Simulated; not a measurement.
# Ti2Ag: one candidate of a structure search, part 2 of 3

Aim: relax a trial structure of Ti2Ag and see where it ends.

DFT PBE, scalar-relativistic, plane waves, PAW.

**4. Spin check on a coarse mesh**

Contents of input.yaml:

```yaml
crystal:
  lattice:
    - [-3.2134836694, 3.2134836694, 2.6091587855]
    - [3.2134836694, -3.2134836694, 2.6091587855]
    - [3.2134836694, 3.2134836694, -2.6091587855]
  atoms:
    - { symbol: Ti, position: [0.6453399233, 0.1453399233, 0.7906798466], spin: 1.0 }
    - { symbol: Ti, position: [0.1453399233, 0.3546600767, 0.5], spin: 1.0 }
    - { symbol: Ti, position: [0.3546600767, 0.8546600767, 0.2093201534], spin: 1.0 }
    - { symbol: Ti, position: [0.8546600767, 0.6453399233, 0.5], spin: 1.0 }
    - { symbol: Ag, position: [0.25, 0.25, 0.0] }
    - { symbol: Ag, position: [0.75, 0.75, 0.0] }
basis:
  ecutwfc: 420
kpoints:
  mp_grid: { grid: [4, 4, 4] }
hamiltonian:
  xc: pbe
scf:
  occupations: { method: gaussian, width: 0.1 }
  lower_state_search: "off"
output:
  forces: true
  stress: true
  eigenvalues: true
  populations: true
magnetization:
  spin_polarized: true
```

Command:

```
dft run input.yaml --threads 1 --pin off --max-ram 2560MiB --backend cpu --events-out ev --progress --plain --runs-dir out
```

What it wrote (excerpt; [...] marks lines left out):

```text
[...]
SCF converged after 19 iterations
Magnetization: 0.0000 μB (43.0000 up, 43.0000 down)
Absolute magnetization: 0.0000 μB (∫|ρ↑−ρ↓|, with the PAW one-centre terms)
Spin contamination: 0.0000 ħ² per cell (⟨S²⟩ above its minimum at these occupations)
[...]
        0.000000       0.052144       0.000000
        0.000000       0.000000      -0.041449
  P = ⅓ Tr σ = 0.0209 GPa (0.209 kbar)
--- Band table (eV; the first three rows and the last of 26) ---
[...]
--- Löwdin populations: 6 sites ---
  site symbol       q [e]    m [muB]
     0     Ti     11.8843     0.0000
     1     Ti     11.8843     0.0000
     2     Ti     11.8843     0.0000
     3     Ti     11.8843     0.0000
     4     Ag     18.7369    -0.0000
     5     Ag     18.7369    -0.0000
  spilling = 0.011499 (of n_electrons = 86.000000)
```

It took 16 s on 1 thread of Arm Neoverse V2, shared host; peak memory 0.44 GiB.

By site:

| atom | Löwdin electrons |
| --- | --- |
| Ti1 | 11.88 |
| Ti2 | 11.88 |
| Ti3 | 11.88 |
| Ti4 | 11.88 |
| Ag5 | 18.74 |
| Ag6 | 18.74 |

The Löwdin counts miss 0.99 of the 86 electrons, which the atomic orbitals do not span, so they are no charges.

The same cell is solved with trial moments on Ti. The largest site moment that stays is 0.00 μB and the cell's total 0.00 μB. The workflow keeps spin only above 0.25 μB on a site, so the next run goes without spin.

(Continued in part 3 of 3.)
